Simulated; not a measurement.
**RaTe (CsCl type): response to moved atoms and strain**

How does RaTe (CsCl type) push back when it is distorted? Each run changes the relaxed cell in one way. The start comes from a prototype table, not from a measured structure.

Method: DFT PBEsol, scalar-relativistic, plane waves, PAW.

2 further runs of the same task are left out: 2 that didn't finish.

**1. Starting point**

It takes space group Pm-3m (No. 221, cubic). The conventional cell has a = 4.259 Å, b = 4.259 Å, c = 4.259 Å, α = 90.00°, β = 90.00°, γ = 90.00°. Around Ra (site symmetry m-3m) lie 8 Te at 3.69 Å. Around Te (site symmetry m-3m) lie 8 Ra at 3.69 Å.

Structure file:

```cif
data_structure
_symmetry_space_group_name_H-M 'Pm-3m'
_symmetry_Int_Tables_number 221
_cell_length_a 4.2594
_cell_length_b 4.2594
_cell_length_c 4.2594
_cell_angle_alpha 90.000
_cell_angle_beta 90.000
_cell_angle_gamma 90.000
_cell_volume 77.27
loop_
_atom_site_label
_atom_site_type_symbol
_atom_site_symmetry_multiplicity
_atom_site_Wyckoff_symbol
_atom_site_fract_x
_atom_site_fract_y
_atom_site_fract_z
_atom_site_occupancy
Ra1 Ra 1 a 0.00000 0.00000 0.00000 1
Te1 Te 1 b 0.50000 0.50000 0.50000 1
```

An earlier run at PBEsol left this cell at 38.637 Å³/atom and 0.04 GPa (6×6×6 mesh).

The changes: atom 2 (Te) moved 0.12 Å along z; strain e5 = -0.02, atoms carried along.

**2. Atom 2 (Te) moved 0.12 Å along z**

The input, input.yaml:

```yaml
crystal:
  lattice:
    - [4.2593565691, 0.0, 0.0]
    - [0.0, 4.2593565691, 0.0]
    - [0.0, 0.0, 4.2593565691]
  atoms:
    - { symbol: Ra, position: [0.0, 0.0, 0.0] }
    - { symbol: Te, position: [0.5, 0.5, 0.5281732694] }
basis:
  ecutwfc: 600
  ecutrho_ratio: 5
kpoints:
  mp_grid: { grid: [6, 6, 6] }
hamiltonian:
  xc: pbesol
scf:
  occupations: { method: gaussian, width: 0.05 }
output:
  forces: true
  stress: true
  eigenvalues: true
  write_density: true
  write_potential: true
  elf: true
  volumetric_format: npy
```

The run is started by

```sh
dft run input.yaml --threads 4 --pin off --max-ram 4096MiB --backend cpu --events-out ev --progress --plain --runs-dir out
```

Log, cut to the lines that bear on the results:

```text
Warning: RAYON_NUM_THREADS=4 ignored (pool sized by the plan → 4); use --threads N
[...]
Pseudopotentials: kind: paw
Pseudopotential: Ra, paw, valence charge 20, recommended cutoff 540 eV (normal), Ra.paw
Pseudopotential: Te, paw, valence charge 16, recommended cutoff 420 eV (normal), Te.paw
Functional definition: PBEsol
[...]
Crystal: 2 atoms, lattice volume = 77.274 Å³
Basis set: ecut = 600 eV, 2553 PW (Γ), exchange–correlation on 80×80×80 points (8 copies of the dense FFT grid, shifted against one another)
Bands: 22, of which v1, the nominal top of the filled ones, is band 18 counted from 1 (17 counted from 0)
Symmetry: 8 space group operations
Space group: P4mm (ITA 99), of the structure as read, at distance tolerance 4.3e-5 Å
k-points: 40 of 216 (time reversal used)
[...]
SCF iter   1: F=—  HF=-22091.369845 eV  |F-HF|=—  |Δ(HF+E_count)|=         —  Δρ=4.51e-2  dr2=3.57e0  ethr=3.10e-3  ⟨swp⟩=8.7  Hψ=5206  notcnv=0
[...]
SCF iter   7: F=-22090.022256 eV  HF=-22090.022256 eV  |F-HF|=1.10e-8  |Δ(HF+E_count)|=   1.36e-6  Δρ=9.45e-6  dr2=5.96e-8  ethr=2.78e-10  ⟨swp⟩=11.2  Hψ=8375  notcnv=0
[...]
SCF converged after 7 iterations
Free energy (F): -22090.022256 eV
[...]
E sigma→0 (E₀):  -22090.022256 eV
Fermi energy:    10.589459 eV
[...]
--- Forces (eV/Å), atoms counted from 1 ---
  atom   1  Ra    -0.00000000     0.00000000     0.15849203
  atom   2  Te     0.00000000     0.00000000    -0.15859796
[...]
--- Stress (GPa, compression-positive) ---
        0.164929       0.000000       0.000000
        0.000000       0.164929       0.000000
        0.000000       0.000000       0.114445
  P = ⅓ Tr σ = 0.1481 GPa (1.481 kbar)
--- Band table (eV; the first three rows and the last of 40) ---
  k-point 0: bands = ["-53.4397", "-53.4386", "-53.4309", "-53.4309", "-53.4299", "-25.2331", "-25.2331", "-25.2330", "-25.2287", "-25.2283", "-19.5188", "-1.0688", "-1.0537", "-1.0537", "-0.2094", "9.8284", "9.8965", "9.8965", "11.1144", "11.2147", "12.1722", "15.8123"]
[...]
```

It took 3.5 s on 4 threads of an x86-64 CPU, shared host; peak memory 0.68 GiB.

In short: volume 38.637 Å³/atom, pressure 0.15 GPa, mesh gap 1.04 eV.

Forces on the atoms, as numbers:

```tsv
atom	x (eV/Å)	y (eV/Å)	z (eV/Å)
Ra1	0.000	0.000	0.158
Te2	0.000	0.000	-0.159
```

Density in a lattice plane of the grid's cell (edges 4.26 and 4.26 Å, at 0.000 of the third edge), which holds Ra.

Ten even steps from '0' (-0.12 e/Å³) to '9' (41.00 e/Å³):
```
212100000000000000000121
221000000000000000000012
100000000000000000000000
000000000000000000000000
000000000000000000000000
000000000000000000000000
000000000000000000000000
000000000000000000000000
000000000000000000000000
000000000000000000000000
000000000000000000000000
000000000000000000000000
000000000000000000000000
000000000000000000000000
000000000000000000000000
000000000000000000000000
100000000000000000000000
121000000000000000000012
212100000000000000000121
932100000000000000000123
```
Columns run along the first of these edges and rows up along the second, over one cell in 24 and 20 even steps from the bottom left corner. Atoms in the plane (fractional): Ra at (0.00, 0.00).

ELF in the same plane.

Ten even steps from ' ' (0.00) to '@' (0.72):
```
    ..++%%@@@@%%++::          ::++%%@@@@%%++..  
..::==##@@@@@@##==..          ..==##@@@@@@##==::
**##%%@@@@@@%%++::..          ..::++%%@@@@@@%%##
@@@@@@@@@@%%++--..              ..--++%%@@@@@@@@
@@@@@@%%##++--..      ......      ..--++##%%@@@@
%%%%##++==::..      ..........      ..::==++##%%
====--::....      ..............      ....::--==
....            ..................            ..
              ......................            
              ......................            
              ......................            
......          ..................          ....
====--::....      ..............      ....::--==
%%%%##**==::....      ......      ....::==**##%%
@@@@@@@@##++--....              ....--++##@@@@@@
@@@@@@@@@@%%**--..              ..--**%%@@@@@@@@
****%%@@@@@@%%**--..          ..--**%%@@@@@@%%**
..::==##@@@@@@##==..          ..==##@@@@@@##==::
    ..++%%@@@@%%++::          ::++%%@@@@%%++..  
      ==##@@@@%%**::          ::**%%@@@@##==    
```
Columns run along the first of these edges and rows up along the second, over one cell in 24 and 20 even steps from the bottom left corner. Atoms in the plane (fractional): Ra at (0.00, 0.00).

Both are smooth fields of the valence electrons: close to the nuclei they are not physical.

Outside the cores ELF peaks at 0.73 beside Te, off the lines to its neighbours, 1.4 Å from Te.

ELF in the plane through atom 1 (Ra) and two of its nearest Te neighbours, 7.2 Å on a side, that atom in the middle and its first bond to the right.

Values, 10 rows by 13 columns:
```
0.70 0.26 0.00 0.58 0.46 0.33 0.63 0.17 0.03 0.36 0.71 0.18 0.56
0.58 0.66 0.51 0.72 0.30 0.29 0.71 0.46 0.30 0.52 0.69 0.16 0.29
0.10 0.22 0.34 0.17 0.02 0.07 0.29 0.58 0.68 0.55 0.18 0.13 0.16
0.72 0.67 0.33 0.05 0.10 0.52 0.62 0.42 0.09 0.09 0.41 0.69 0.67
0.19 0.52 0.71 0.13 0.58 0.58 0.10 0.58 0.54 0.19 0.70 0.38 0.06
0.04 0.46 0.71 0.14 0.58 0.58 0.10 0.58 0.54 0.20 0.71 0.39 0.06
0.63 0.69 0.39 0.08 0.10 0.47 0.65 0.54 0.10 0.09 0.50 0.71 0.67
0.20 0.14 0.18 0.53 0.64 0.45 0.16 0.04 0.02 0.16 0.30 0.20 0.13
0.25 0.21 0.69 0.52 0.42 0.56 0.71 0.16 0.33 0.72 0.51 0.66 0.54
0.51 0.28 0.65 0.23 0.03 0.33 0.70 0.22 0.51 0.58 0.00 0.26 0.68
```
Atoms in the plane (Å from the middle): Te (1.1, 3.4), Ra (-2.5, 3.4), Ra (0.0, 0.0), Ra (2.5, -3.4).

**3. Strain e5 = -0.02, atoms carried along**

The input, input.yaml:

```yaml
crystal:
  lattice:
    - [4.2593565691, 0.0, -0.0425935657]
    - [0.0, 4.2593565691, 0.0]
    - [-0.0425935657, 0.0, 4.2593565691]
  atoms:
    - { symbol: Ra, position: [0.0, 0.0, 0.0] }
    - { symbol: Te, position: [0.5, 0.5, 0.5] }
basis:
  ecutwfc: 600
  ecutrho_ratio: 5
kpoints:
  mp_grid: { grid: [6, 6, 6] }
hamiltonian:
  xc: pbesol
scf:
  occupations: { method: gaussian, width: 0.05 }
output:
  forces: true
  stress: true
  eigenvalues: true
```

The run is started by

```sh
dft run input.yaml --threads 4 --pin off --max-ram 4096MiB --backend cpu --events-out ev --progress --plain --runs-dir out
```

Log:

```text
Warning: RAYON_NUM_THREADS=4 ignored (pool sized by the plan → 4); use --threads N
Engine: dft, x86_64-unknown-linux-gnu
[... 4 set-up lines as earlier in the session ...]
  exchange = pbesol_x
  correlation = pbesol_c
Crystal: 2 atoms, lattice volume = 77.266 Å³
Basis set: ecut = 600 eV, 2551 PW (Γ), exchange–correlation on 80×80×80 points (8 copies of the dense FFT grid, shifted against one another)
Bands: 22, of which v1, the nominal top of the filled ones, is band 18 counted from 1 (17 counted from 0)
[... 1 set-up line as earlier in the session ...]
Space group: Cmmm (ITA 65), of the structure as read, at distance tolerance 4.3e-5 Å
k-points: 52 of 216
Non-local potential: Ra, projectors of the file, l = 0: 3, l = 1: 3, l = 2: 3, l = 3: 3
Non-local potential: Te, projectors of the file, l = 0: 2, l = 1: 2, l = 2: 2, l = 3: 2
PAW form: soft (Blöchl's): semilocal exchange-correlation on the pseudo side does not see the compensation charge
PAW frozen core: Ra, regenerated for the run's functional, and the local potential with it (the file was generated under x = pbe(κ = 0.804, μ = 0.2195149727645171), c = pbe(β = 0.06672455060314922))
PAW frozen core: Te, regenerated for the run's functional, and the local potential with it (the file was generated under x = pbe(κ = 0.804, μ = 0.2195149727645171), c = pbe(β = 0.06672455060314922))
PAW one-centre angular grid: Ra, 590 points (default); XC on 64 Gauss nodes
PAW one-centre angular grid: Te, 590 points (default); XC on 64 Gauss nodes
Initial density: superposition of atomic densities (chi_scale 0.1, normalization cell, long waves kept (reshape's long-wave potential 0.00 eV rms))
Initial wavefunctions: pseudopotential atomic-orbital guess
Functional: x = pbesol(κ = 0.804, μ = 0.12345679012345678), c = pbesol(β = 0.046)
SCF iter   1: F=—  HF=-22091.372265 eV  |F-HF|=—  |Δ(HF+E_count)|=         —  Δρ=4.50e-2  dr2=3.54e0  ethr=3.10e-3  ⟨swp⟩=8.6  Hψ=6712  notcnv=0
preconditioner: auto → Resta (q_TF=auto, 2.402 Å⁻¹)  ε∞=3.3  [insulator: Δε(μ)=0.146 eV  Ē_g=10.508 eV  σ=0.050 eV  W_gap=0.56  n_scr=18 (ndim 8)  ℏωp=15.8 eV  f_vac=0.000  D(μ)=0.65/eV (n_scr^D=0)  ε∞_Penn≈3.3]
SCF iter   2: F=—  HF=-22090.170214 eV  |F-HF|=—  |Δ(HF+E_count)|=    1.20e0  Δρ=1.61e-2  dr2=3.69e-1  ethr=3.10e-3  ⟨swp⟩=3.7  Hψ=2687  notcnv=0
SCF iter   3: F=—  HF=-22090.032650 eV  |F-HF|=—  |Δ(HF+E_count)|=   1.38e-1  Δρ=5.56e-3  dr2=2.49e-2  ethr=1.02e-3  ⟨swp⟩=3.3  Hψ=1901  notcnv=0
SCF iter   4: F=—  HF=-22090.029965 eV  |F-HF|=—  |Δ(HF+E_count)|=   2.68e-3  Δρ=1.11e-3  dr2=1.46e-3  ethr=6.92e-5  ⟨swp⟩=3.0  Hψ=1865  notcnv=0
SCF iter   5: F=—  HF=-22090.030412 eV  |F-HF|=—  |Δ(HF+E_count)|=   4.47e-4  Δρ=2.50e-4  dr2=3.06e-5  ethr=4.05e-6  ⟨swp⟩=2.0  Hψ=1415  notcnv=0
SCF iter   6: F=—  HF=-22090.030430 eV  |F-HF|=—  |Δ(HF+E_count)|=   1.87e-5  Δρ=4.81e-5  dr2=2.16e-6  ethr=8.49e-8  ⟨swp⟩=2.0  Hψ=1820  notcnv=0
SCF iter   7: F=-22090.030432 eV  HF=-22090.030432 eV  |F-HF|=1.41e-8  |Δ(HF+E_count)|=   1.33e-6  Δρ=9.28e-6  dr2=5.72e-8  ethr=2.78e-10  ⟨swp⟩=7.6  Hψ=7578  notcnv=0
SCF 1 converged in 7 iterations: F = -22090.030432 eV  dr2 = 5.72e-8
SCF converged after 7 iterations
Free energy (F): -22090.030432 eV
Harris-Foulkes:  -22090.030432 eV  (|F-HF|=1.41e-8)
Internal energy: -22090.030432 eV  (E = F + TS)
E sigma→0 (E₀):  -22090.030432 eV
Fermi energy:    10.592922 eV
--- Per-component energies (eV) ---
  E_band       = -781.323608
  E_kinetic    = 507.669422
  E_local      = -4038.394074  (includes V_loc(G=0)·N_el)
  E_nonlocal   = 180.868929
  E_hartree    = 1837.023291
  E_xc         = -718.681340
  E_vxc        = -301.722819  (∫ρ·V_xc dr)
  E_paw        = -15845.377731  (= ΣΔE_a)
  E_vpaw       = -803.797084  (= ΣTr[D̂ρ^β])
  E_aug_tail   = 0.000265  (compensation charges beyond the density's cutoff)
  E_ewald      = -4013.732222
  E_core_change = 0.593030  (= ΣΔE_core)
  E_smearing   = -0.000000  (= −TS)
  E_closure    = 0.000000  (closes the sum)
  Σ components = -22090.030432   (vs F -22090.030432, Δ=0.00e0)
--- Forces (eV/Å), atoms counted from 1 ---
  atom   1  Ra     0.00000000     0.00000000    -0.00000000
  atom   2  Te     0.00000000     0.00000000     0.00000000
  max |Σ_I F_I| component: 2.54e-29 eV/Å
--- Stress (GPa, compression-positive) ---
        0.053699       0.000000       0.247389
        0.000000       0.061724       0.000000
        0.247389       0.000000       0.053699
  P = ⅓ Tr σ = 0.0564 GPa (0.564 kbar)
--- Band table (eV; the first three rows and the last of 52) ---
  k-point 0: bands = ["-53.4440", "-53.4439", "-53.4368", "-53.4350", "-53.4334", "-25.2286", "-25.2282", "-25.2269", "-25.2232", "-25.2227", "-19.5221", "-1.0630", "-1.0549", "-1.0473", "-0.2198", "9.9003", "9.9036", "9.9073", "11.1199", "11.1225", "12.1743", "15.7598"]
  k-point 1: bands = ["-53.4440", "-53.4438", "-53.4368", "-53.4350", "-53.4334", "-25.2286", "-25.2283", "-25.2269", "-25.2230", "-25.2225", "-19.5156", "-1.4737", "-1.0314", "-1.0313", "0.2046", "8.6269", "9.7658", "9.7663", "11.2895", "11.9655", "13.4177", "15.6698"]
  k-point 2: bands = ["-53.4440", "-53.4437", "-53.4369", "-53.4350", "-53.4335", "-25.2287", "-25.2285", "-25.2270", "-25.2229", "-25.2218", "-19.5026", "-1.9753", "-0.9842", "-0.9832", "0.7641", "7.2211", "9.4909", "9.4921", "11.7382", "13.7859", "14.9200", "15.0972"]
  k-point 51: bands = ["-53.4437", "-53.4436", "-53.4369", "-53.4350", "-53.4335", "-25.2294", "-25.2289", "-25.2277", "-25.2205", "-25.2202", "-19.4475", "-1.5042", "-1.4964", "-1.4849", "0.7363", "7.2568", "7.2624", "7.2695", "15.4748", "15.5763", "15.6780", "17.5452"]
```

Run time: 2.1 s. Hardware: 4 threads of an x86-64 CPU, shared host; peak memory 0.76 GiB.

This gives: volume 38.633 Å³/atom, pressure 0.06 GPa, mesh gap 1.03 eV.

**4. The distortions side by side**

| change | change of free energy (meV/atom) | largest force (eV/Å) | largest change of stress (GPa) |
| --- | --- | --- | --- |
| atom 2 (Te) moved 0.12 Å along z | 4.68 | 0.159 | 0.13 |
| strain e5 = -0.02, atoms carried along | 0.60 | 0.000 | 0.25 |

Moving atom 2 by 0.12 Å meets a restoring force of 0.159 eV/Å along the move, a force constant of about 1.3 eV/Å². The strain e5 = -0.02 changes that stress component by +0.25 GPa (compression positive), a ratio of 12 GPa; that is a secant over a finite strain with the atoms carried along, not the elastic constant. No change lowers the energy by more than 0.5 meV/atom; other distortions weren't tried. Spin–orbit coupling is left out, though the cell holds Ra; in elements this heavy it can shift levels and gaps by tenths of an eV.

The gaps are Kohn-Sham values of a semilocal functional, not quasiparticle or optical gaps. Such gaps usually fall short of the measured ones; spin-orbit coupling, left out here, narrows gaps with Te, so the two errors partly cancel.
